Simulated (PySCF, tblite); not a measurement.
**C₈H₁₂Ge: geometry, infrared bands and NMR shifts**

Wanted: the infrared bands and NMR shifts of C₈H₁₂Ge (`C=CC1=[CH][GeH2][CH]=CCC1`), by calculation.

The runs use tblite 0.8.0 and PySCF 2.14.0, with density-fitted response routines of our own; the level of theory stands in each step. All values are computed, except where a source is named. Atoms are numbered from 0 throughout.

### 1 The molecule as given

21 atoms, charge 0, multiplicity 1; geometry from: force field or distance geometry start.

Bonds of the start (Å): C0–C1 1.34, C1–C2 1.50, C2–C3 1.35, C3–Ge4 1.93, Ge4–C5 1.93, C5–C6 1.34, C6–C7 1.50, C7–C8 1.54, C8–C2 1.51, C0–H9 1.07, C0–H10 1.09, C1–H11 1.07, C3–H12 1.08, Ge4–H13 1.54, Ge4–H14 1.56, C5–H15 1.09, C6–H16 1.09, C7–H17 1.11, C7–H18 1.11, C8–H19 1.11, C8–H20 1.10.

### 2 Optimising the geometry with GFN2-xTB

What the job is given:

```
{"job": {"kind": "relax", "xc": "GFN2-xTB", "basis": "xTB"}, "charge": 0, "multiplicity": 1}
C     -2.839700    -1.415800    -0.445300
C     -2.366500    -0.199000    -0.731500
C     -0.926900     0.162700    -0.535500
C     -0.648400     1.455100    -0.275600
Ge     1.139500     2.109500     0.032800
C      2.393300     0.813900     0.716600
C      2.131300    -0.479600     0.933500
C      0.781100    -1.115600     0.781900
C      0.165600    -0.878000    -0.610800
H     -2.232600    -2.206900    -0.044400
H     -3.906900    -1.612000    -0.581100
H     -3.064100     0.557300    -1.041700
H     -1.447700     2.183100    -0.202800
H      1.077700     3.319000     0.990200
H      1.683400     2.626700    -1.331300
H      3.408400     1.167600     0.899200
H      2.946300    -1.115600     1.275300
H      0.104000    -0.765600     1.589800
H      0.891200    -2.212400     0.934100
H      0.937300    -0.553600    -1.340900
H     -0.235200    -1.823900    -1.013100
```

The run is started by

```
$ OMP_NUM_THREADS=1 python probes_run.py task.json out
```

This one command runs all jobs of the session in turn.

What it wrote:

```text
step      E/eV     max force
  0    -682.08850    1.607
  1    -682.16594    0.661
  2    -682.19557    0.495
  3    -682.21684    0.267
  4    -682.22556    0.264
  5    -682.23251    0.171
  6    -682.23814    0.205
  7    -682.24167    0.132
  8    -682.24390    0.120
  9    -682.24512    0.076
 10    -682.24598    0.074
 11    -682.24688    0.063
 12    -682.24814    0.087
 13    -682.24934    0.095
 14    -682.25029    0.082
 15    -682.25105    0.066
 16    -682.25190    0.063
 17    -682.25307    0.098
 18    -682.25453    0.107
 19    -682.25587    0.073
 20    -682.25686    0.064
 21    -682.25764    0.064
 22    -682.25842    0.067
 23    -682.25924    0.060
 24    -682.26002    0.067
 25    -682.26071    0.057
 26    -682.26130    0.054
 27    -682.26185    0.051
 28    -682.26235    0.059
 29    -682.26281    0.063
 30    -682.26328    0.062
 31    -682.26379    0.049
 32    -682.26434    0.066
 33    -682.26492    0.063
 34    -682.26553    0.063
 35    -682.26620    0.063
 36    -682.26689    0.060
 37    -682.26751    0.063
 38    -682.26804    0.052
 39    -682.26857    0.064
 40    -682.26927    0.072
 41    -682.27025    0.116
 42    -682.27145    0.123
 43    -682.27259    0.080
 44    -682.27358    0.072
 45    -682.27453    0.074
 46    -682.27537    0.103
 47    -682.27591    0.114
 48    -682.27684    0.070
 49    -682.27776    0.064
 50    -682.27846    0.079
 51    -682.27931    0.081
 52    -682.28002    0.057
 53    -682.28072    0.052
 54    -682.28147    0.082
 55    -682.28238    0.111
 56    -682.28339    0.101
 57    -682.28432    0.059
 58    -682.28502    0.081
 59    -682.28520    0.120
 60    -682.28620    0.074
 61    -682.28682    0.055
 62    -682.28802    0.071
 63    -682.28902    0.070
 64    -682.29047    0.087
 65    -682.29156    0.073
 66    -682.29357    0.083
 67    -682.29492    0.097
 68    -682.29819    0.115
 69    -682.30120    0.102
 70    -682.30362    0.091
 71    -682.30472    0.098
 72    -682.30576    0.067
 73    -682.30667    0.058
 74    -682.30749    0.051
 75    -682.30778    0.043
 76    -682.30824    0.036
 77    -682.30861    0.045
 78    -682.30900    0.054
 79    -682.30935    0.039
 80    -682.30967    0.036
 81    -682.30996    0.039
 82    -682.31025    0.054
 83    -682.31051    0.045
 84    -682.31071    0.028
 85    -682.31087    0.025
 86    -682.31106    0.053
 87    -682.31134    0.075
 88    -682.31171    0.076
 89    -682.31209    0.045
 90    -682.31236    0.039
 91    -682.31255    0.032
 92    -682.31276    0.051
 93    -682.31302    0.051
 94    -682.31325    0.033
 95    -682.31341    0.028
 96    -682.31352    0.030
 97    -682.31366    0.031
 98    -682.31384    0.030
 99    -682.31407    0.030
100    -682.31426    0.028
101    -682.31442    0.033
102    -682.31458    0.035
103    -682.31478    0.032
104    -682.31502    0.037
105    -682.31525    0.041
106    -682.31544    0.031
107    -682.31561    0.025
108    -682.31576    0.027
109    -682.31590    0.031
110    -682.31604    0.025
111    -682.31618    0.023
112    -682.31632    0.022
113    -682.31642    0.025
114    -682.31650    0.028
115    -682.31658    0.024
116    -682.31668    0.021
117    -682.31678    0.019
118    -682.31684    0.016
119    -682.31688    0.015
120    -682.31693    0.014
121    -682.31698    0.014
122    -682.31703    0.015
123    -682.31707    0.015
124    -682.31711    0.016
125    -682.31717    0.019
126    -682.31726    0.028
127    -682.31738    0.033
128    -682.31752    0.026
129    -682.31766    0.026
130    -682.31777    0.021
131    -682.31785    0.019
132    -682.31792    0.017
133    -682.31798    0.018
134    -682.31802    0.014
135    -682.31806    0.015
136    -682.31808    0.011
137    -682.31810    0.009
```

Step by step: (not every step is listed)

```
step  energy from step 0 (eV)  largest force (eV/Å)
   0                   0.0000                1.6070
   1                  -0.0774                0.6606
   2                  -0.1071                0.4949
   3                  -0.1283                0.2666
   4                  -0.1371                0.2643
   5                  -0.1440                0.1706
   6                  -0.1496                0.2053
   7                  -0.1532                0.1317
   8                  -0.1554                0.1196
  20                  -0.1684                0.0645
  32                  -0.1758                0.0661
  44                  -0.1851                0.0719
  56                  -0.1949                0.1014
  68                  -0.2097                0.1155
  80                  -0.2212                0.0364
  92                  -0.2243                0.0510
 104                  -0.2265                0.0374
 116                  -0.2282                0.0205
 128                  -0.2290                0.0258
 132                  -0.2294                0.0169
 133                  -0.2295                0.0179
 134                  -0.2295                0.0139
 135                  -0.2296                0.0152
 136                  -0.2296                0.0114
 137                  -0.2296                0.0094
```

Close pairs (by a distance rule), those that changed most:

```
   bond  before (Å)  after (Å)  change (Å)
Ge4–H14       1.557      1.510      -0.047
  C1–C2       1.497      1.455      -0.043
Ge4–H13       1.544      1.506      -0.038
 Ge4–C5       1.928      1.949      +0.021
 C7–H18       1.113      1.095      -0.018
 C8–H19       1.111      1.094      -0.017
 C0–H10       1.094      1.077      -0.017
 C7–H17       1.111      1.096      -0.015
```

The final coordinates are the input of the step that follows.

### 3 Harmonic vibrations with GFN2-xTB

What the job is given:

```
{"job": {"kind": "ir", "xc": "GFN2-xTB", "basis": "xTB"}, "charge": 0, "multiplicity": 1}
C     -2.738460    -1.444964    -0.336385
C     -2.312002    -0.186873    -0.383673
C     -0.930743     0.255918    -0.493682
C     -0.615190     1.549917    -0.354887
Ge     1.244341     2.101003    -0.267181
C      2.177322     0.847100     0.897123
C      1.862765    -0.415024     1.160391
C      0.793268    -1.271623     0.551186
C      0.156456    -0.753264    -0.741525
H     -2.074178    -2.290952    -0.387134
H     -3.784896    -1.677323    -0.233164
H     -3.036909     0.615231    -0.308426
H     -1.400162     2.270625    -0.166970
H      1.352467     3.478388     0.331326
H      1.898821     2.196357    -1.624742
H      3.009159     1.268480     1.449774
H      2.441623    -0.950270     1.909946
H      0.014406    -1.433741     1.304473
H      1.245571    -2.249001     0.352348
H      0.936175    -0.295881    -1.357537
H     -0.248754    -1.597160    -1.301731
```

What it wrote:

```text
mode    cm-1     km/mol
  1      65.8      0.11
  2      87.5      0.09
  3     154.1      0.32
  4     169.4      0.45
  5     224.6      6.99
  6     254.5      1.85
  7     293.8      3.32
  8     300.7      8.09
  9     379.7      5.29
 10     430.2     47.88
 11     475.2     15.31
 12     516.1      9.78
 13     551.1     14.66
 14     591.7     15.54
 15     625.6     82.04
 16     685.0     33.08
 17     693.7    116.42
 18     705.1     12.14
 19     723.4    128.52
 20     799.4     29.78
 21     808.2     11.89
 22     856.4    239.44
 23     881.9     20.00
 24     888.9     12.04
 25     950.3      0.36
 26     956.9     11.81
 27     989.8      1.05
 28    1010.9     13.24
 29    1027.7      5.17
 30    1094.5      3.74
 31    1130.8      7.94
 32    1160.5      3.56
 33    1219.5      1.83
 34    1224.2      3.75
 35    1288.1      0.64
 36    1305.8      4.52
 37    1331.7      1.09
 38    1340.8      0.21
 39    1352.4      0.07
 40    1414.9      0.87
 41    1459.5      5.76
 42    1480.7      2.78
 43    1623.1     15.17
 44    1662.9      3.12
 45    1678.2     38.75
 46    1913.0    422.45
 47    1981.0    487.19
 48    2923.7     25.56
 49    2942.2     16.65
 50    2949.0     44.76
 51    2981.6     69.53
 52    2988.0     39.13
 53    3014.2     73.65
 54    3031.6     27.35
 55    3042.6     59.69
 56    3106.7     15.48
 57    3127.3     52.59
```

Which atoms move in the most intense modes:

| cm⁻¹ | km/mol | atoms |
| --- | --- | --- |
| 626 | 82.0 | H14 36 %, C5 15 %, H13 14 % |
| 694 | 116.4 | H13 21 %, C5 15 %, C2 13 %, H14 12 % |
| 723 | 128.5 | C3 25 %, H13 14 % |
| 856 | 239.4 | H13 49 %, H14 46 % |
| 1913 | 422.4 | H14 83 %, H13 16 % |
| 1981 | 487.2 | H13 82 %, H14 16 % |
| 2982 | 69.5 | H16 82 % |
| 3014 | 73.7 | H15 86 % |

### 4 Nuclear shieldings: PBE0/pcSseg-1

The job, as its differences from that of step 3:

```diff
@@ -1,2 +1,2 @@
-{"job": {"kind": "ir", "xc": "GFN2-xTB", "basis": "xTB"}, "charge": 0, "multiplicity": 1}
+{"job": {"kind": "nmr", "xc": "PBE0", "basis": "pcSseg-1"}, "charge": 0, "multiplicity": 1}
 C     -2.738460    -1.444964    -0.336385
```

With the program's defaults for keys left out, this is: GIAO PBE0/pcSseg-1 NMR shielding, non-relativistic, gas phase.

What it wrote:

```text
coarse grid: 78520 points
cycle   1  E = -2388.0160472165  dE =  5.212e-01  |g| = 9.420e-01  |ddm| = 4.398e+00
cycle   2  E = -2387.9895131874  dE =  2.653e-02  |g| = 9.651e-01  |ddm| = 1.164e+00
cycle   3  E = -2388.1067405931  dE = -1.172e-01  |g| = 9.524e-02  |ddm| = 7.351e-01
cycle   4  E = -2388.1078027896  dE = -1.062e-03  |g| = 5.569e-02  |ddm| = 1.307e-01
cycle   5  E = -2388.1086109878  dE = -8.082e-04  |g| = 1.101e-02  |ddm| = 6.111e-02
cycle   6  E = -2388.1086417076  dE = -3.072e-05  |g| = 3.888e-03  |ddm| = 1.439e-02
cycle   7  E = -2388.1086451640  dE = -3.456e-06  |g| = 1.129e-03  |ddm| = 3.852e-03
final grid: 167168 points
cycle   8  E = -2388.1086115487  dE =  5.520e-07  |g| = 1.943e-03  |ddm| = 3.863e-03
cycle   9  E = -2388.1086092639  dE =  2.285e-06  |g| = 3.555e-03  |ddm| = 4.821e-03
cycle  10  E = -2388.1086125065  dE = -3.243e-06  |g| = 1.679e-04  |ddm| = 3.168e-03
cycle  11  E = -2388.1086125133  dE = -6.773e-09  |g| = 4.180e-05  |ddm| = 2.175e-04
cycle  12  E = -2388.1086125137  dE = -4.256e-10  |g| = 1.028e-05  |ddm| = 4.405e-05
converged SCF energy = -2388.1086125137

GIAO shielding tensors (ppm)
atom      isotropic    diamagn.    paramagn.     s11        s22        s33       span
  0 C       67.851     256.554    -188.703    -36.151     70.308    169.395    205.547
  1 C       39.784     251.220    -211.436    -70.768     50.132    139.987    210.755
  2 C       22.234     259.415    -237.181    -96.659     10.899    152.461    249.120
  3 C       47.813     257.097    -209.284    -46.363     46.342    143.459    189.822
  4 Ge    1526.650    2753.910   -1227.260   1446.625   1515.057   1618.267    171.642
  5 C       60.756     258.278    -197.522    -45.902     54.830    173.341    219.243
  6 C       28.391     253.331    -224.940    -94.201     32.250    147.124    241.325
  7 C      153.754     249.347     -95.593    139.843    157.323    164.095     24.252
  8 C      154.965     249.661     -94.696    145.373    154.669    164.854     19.481
  9 H       26.264      33.831      -7.567     23.424     24.667     30.700      7.276
 10 H       26.296      27.784      -1.488     24.765     24.939     29.183      4.418
 11 H       25.033      31.178      -6.145     23.019     23.228     28.851      5.832
 12 H       25.295      33.799      -8.504     23.116     24.676     28.093      4.976
 13 H       27.637      28.841      -1.204     21.142     22.193     39.576     18.434
 14 H       26.743      28.757      -2.014     20.665     21.794     37.771     17.106
 15 H       25.766      29.158      -3.392     23.188     25.829     28.282      5.094
 16 H       24.633      29.027      -4.393     21.841     24.601     27.458      5.616
 17 H       29.357      32.225      -2.868     25.161     29.250     33.660      8.499
 18 H       29.281      30.987      -1.706     23.981     28.137     35.724     11.743
 19 H       28.794      32.932      -4.137     25.098     29.944     31.341      6.243
 20 H       29.081      33.440      -4.359     25.269     27.289     34.686      9.418
```

Run time: 2.2 min. Hardware: 1 thread of Arm Neoverse N1, shared host; peak memory 1.1 GiB.

The references, computed at this level on geometries of the same kind, shield at (ppm): 1H TMS 31.72, 13C TMS 186.9, 73Ge GeMe4 1331. Their shielding less the atom's gives the shift. The references are single molecules in the gas phase. Atoms listed in one row are averaged.

| atoms | environment | σ (ppm) | δ (ppm) |
| --- | --- | --- | --- |
| C2 | fully substituted alkene carbon | 22.2 | 164.7 |
| C6 | alkene CH | 28.4 | 158.5 |
| C1 | alkene CH | 39.8 | 147.1 |
| C3 | alkene CH | 47.8 | 139.1 |
| C5 | alkene CH | 60.8 | 126.2 |
| C0 | terminal =CH2 carbon | 67.9 | 119.1 |
| C7 | allylic sp3 CH2 | 153.8 | 33.2 |
| C8 | allylic sp3 CH2 | 155.0 | 32.0 |
| H16 | hydrogen on an alkene CH | 24.63 | 7.08 |
| H11 | hydrogen on an alkene CH | 25.03 | 6.68 |
| H12 | hydrogen on an alkene CH | 25.30 | 6.42 |
| H15 | hydrogen on an alkene CH | 25.77 | 5.95 |
| H9 | hydrogen on a terminal =CH2 carbon | 26.26 | 5.45 |
| H10 | hydrogen on a terminal =CH2 carbon | 26.30 | 5.42 |
| H13, H14 | hydrogen on a germanium bonded to 2 C, in a 7-membered ring | 27.19 | 4.53 |
| H19, H20 | hydrogen on an allylic sp3 CH2 | 28.94 | 2.78 |
| H17, H18 | hydrogen on an allylic sp3 CH2 | 29.32 | 2.40 |
| Ge4 | germanium bonded to 2 C, 2 H, in a 7-membered ring | 1527 | -196 |

Charges from the same density, by scheme (e):

| atoms | Mulliken | IAO | Hirshfeld | ESP fit |
| --- | --- | --- | --- | --- |
| C0 | -0.14 | -0.32 | -0.10 | -0.41 |
| C1 | -0.12 | -0.14 | -0.04 | -0.12 |
| C2 | -0.19 | 0.03 | 0.01 | 0.10 |
| C3 | -0.36 | -0.40 | -0.14 | -0.43 |
| Ge4 | 0.58 | 0.62 | 0.32 | 0.48 |
| C5 | -0.43 | -0.42 | -0.15 | -0.41 |
| C6 | -0.13 | -0.11 | -0.03 | -0.09 |
| C7 | -0.17 | -0.26 | -0.07 | 0.08 |
| C8 | -0.20 | -0.27 | -0.07 | -0.13 |

Mayer bond orders: C0–C1 1.92, C1–C2 1.11, C2–C3 1.74, C3–Ge4 0.89, Ge4–C5 0.87, C5–C6 1.92, C6–C7 1.05, C7–C8 1.02, C8–C2 1.02.

Ring of atoms C2, C3, Ge4, C5, C6, C7, C8: NICS(0) 0.0, NICS(1) -2.6, NICS(1)zz 4.1 ppm (means of both faces).

Orbitals, density, ELF and potential are computed afterwards from the orbital file.

Frontier orbitals at PBE0/pcSseg-1, with the share of their density that lies nearest to each atom:

```csv
orbital,energy (eV),lies on
HOMO,-6.72,C3 30 %; C0 21 %; C2 16 %
LUMO,-1.09,"C3 23 %; C0, C2 about 17 % each; C1 12 %"
```

ELF in a plane through or near 9 of the atoms.

Values, 10 rows by 14 columns:
```
0.00 0.00 0.00 0.00 0.00 0.00 0.00 0.00 0.00 0.00 0.00 0.00 0.00 0.00
0.00 0.00 0.00 0.00 0.06 0.00 0.00 0.03 0.00 0.00 0.00 0.00 0.00 0.00
0.00 0.00 0.01 0.96 1.00 0.24 0.29 0.99 0.08 0.32 0.18 0.00 0.00 0.00
0.00 0.00 0.04 0.92 0.94 0.20 0.75 0.73 0.04 0.99 0.77 0.00 0.00 0.00
0.00 0.00 0.00 0.03 0.46 0.23 0.45 0.85 0.88 0.54 0.45 0.95 0.37 0.00
0.00 0.00 0.32 0.96 0.28 0.59 0.03 0.16 0.14 0.55 0.27 0.99 0.66 0.00
0.00 0.00 0.07 0.60 0.36 0.41 0.87 0.84 0.13 0.35 0.91 0.04 0.00 0.00
0.00 0.00 0.00 0.00 0.59 0.91 0.26 0.55 0.10 0.00 0.05 0.00 0.00 0.00
0.00 0.00 0.00 0.00 0.08 0.13 0.03 0.15 0.00 0.00 0.00 0.00 0.00 0.00
0.00 0.00 0.00 0.00 0.00 0.00 0.00 0.00 0.00 0.00 0.00 0.00 0.00 0.00
```
The map spans 13.4 Å across and 10.4 Å up, centred on the molecule. Atoms in the plane (x, y in Å): C0 (3.1, 0.0), C1 (2.2, 0.9), C3 (-0.1, 1.7), C5 (-2.4, -0.4), C6 (-1.6, -1.5), H10 (4.1, 0.1), H11 (2.4, 1.9), H12 (0.2, 2.6), H13 (-2.8, 2.4).

log10 of the density (e/Å³) in the same plane.

Values, 10 rows by 14 columns:
```
-4.0 -4.0 -4.0 -4.0 -4.0 -4.0 -4.0 -4.0 -4.0 -4.0 -4.0 -4.0 -4.0 -4.0
-4.0 -4.0 -3.9 -3.0 -2.6 -2.8 -2.9 -2.6 -3.2 -3.8 -4.0 -4.0 -4.0 -4.0
-4.0 -4.0 -2.8 -1.5 -0.7 -1.3 -1.1 -0.4 -1.7 -1.8 -2.2 -3.6 -4.0 -4.0
-4.0 -4.0 -2.6 -1.2  0.0 -0.3 -0.1  0.2 -1.0 -0.1 -1.0 -2.5 -3.6 -4.0
-4.0 -4.0 -2.7 -1.6 -0.5 -0.2 -0.6  0.0  0.1  1.1 -0.2 -0.7 -2.1 -3.9
-4.0 -3.9 -2.0 -0.5  0.3 -0.1 -1.2 -0.7 -0.9 -0.3  1.0 -0.2 -1.8 -3.8
-4.0 -4.0 -2.4 -1.2 -0.5  1.1  0.2  0.1 -1.2 -1.2 -0.7 -1.9 -3.0 -4.0
-4.0 -4.0 -3.7 -2.6 -1.1 -0.2 -0.6 -0.4 -1.6 -2.5 -2.4 -3.2 -4.0 -4.0
-4.0 -4.0 -4.0 -3.7 -2.4 -2.0 -2.1 -2.0 -2.8 -3.9 -4.0 -4.0 -4.0 -4.0
-4.0 -4.0 -4.0 -4.0 -4.0 -3.9 -3.7 -3.7 -4.0 -4.0 -4.0 -4.0 -4.0 -4.0
```
The map spans 13.4 Å across and 10.4 Å up, centred on the molecule. Atoms in the plane (x, y in Å): C0 (3.1, 0.0), C1 (2.2, 0.9), C3 (-0.1, 1.7), C5 (-2.4, -0.4), C6 (-1.6, -1.5), H10 (4.1, 0.1), H11 (2.4, 1.9), H12 (0.2, 2.6), H13 (-2.8, 2.4).

On the surface of density 0.002 e/bohr³ the electrostatic potential runs from -0.68 V near C5 to 0.82 V near H9.

### 5 Results

| quantity | value |
| --- | --- |
| strongest single infrared mode (GFN2-xTB) | 1981 cm⁻¹, 487 km/mol |
| zero-point energy (GFN2-xTB) | 104.2 kcal/mol |
| 13C shifts against TMS (PBE0/pcSseg-1) | 164.7, 158.5, 147.1, 139.1, 126.2, 119.1, 33.2, 32.0 ppm |
| 1H shifts against TMS (PBE0/pcSseg-1, means over atoms taken as alike) | 7.08, 6.68, 6.42, 5.95, 5.45, 5.42, 4.53, 2.78, 2.40 ppm |
| 73Ge shifts against GeMe4 (PBE0/pcSseg-1) | -196 ppm |
| surface potential, least and greatest | -0.68 V and 0.82 V |

**Reading.** Over 137 steps the energy fell by 0.230 eV; of the close pairs, Ge4–H14 changed most, 1.557 to 1.510 Å. No mode is imaginary among the 57: a minimum at this level. The strongest single mode, at 1981 cm⁻¹, moves mainly H13. Unscaled tight-binding wavenumbers are off by several per cent, some by more. Its intensities can rank the bands wrongly. By nearest atom (PBE0/pcSseg-1), the HOMO sits on C3 30 %; C0 21 % and the LUMO on C3 23 %; C0, C2 about 17 % each. Spin-orbit coupling is left out, which matters for shieldings and couplings at and beside the heavy atoms.
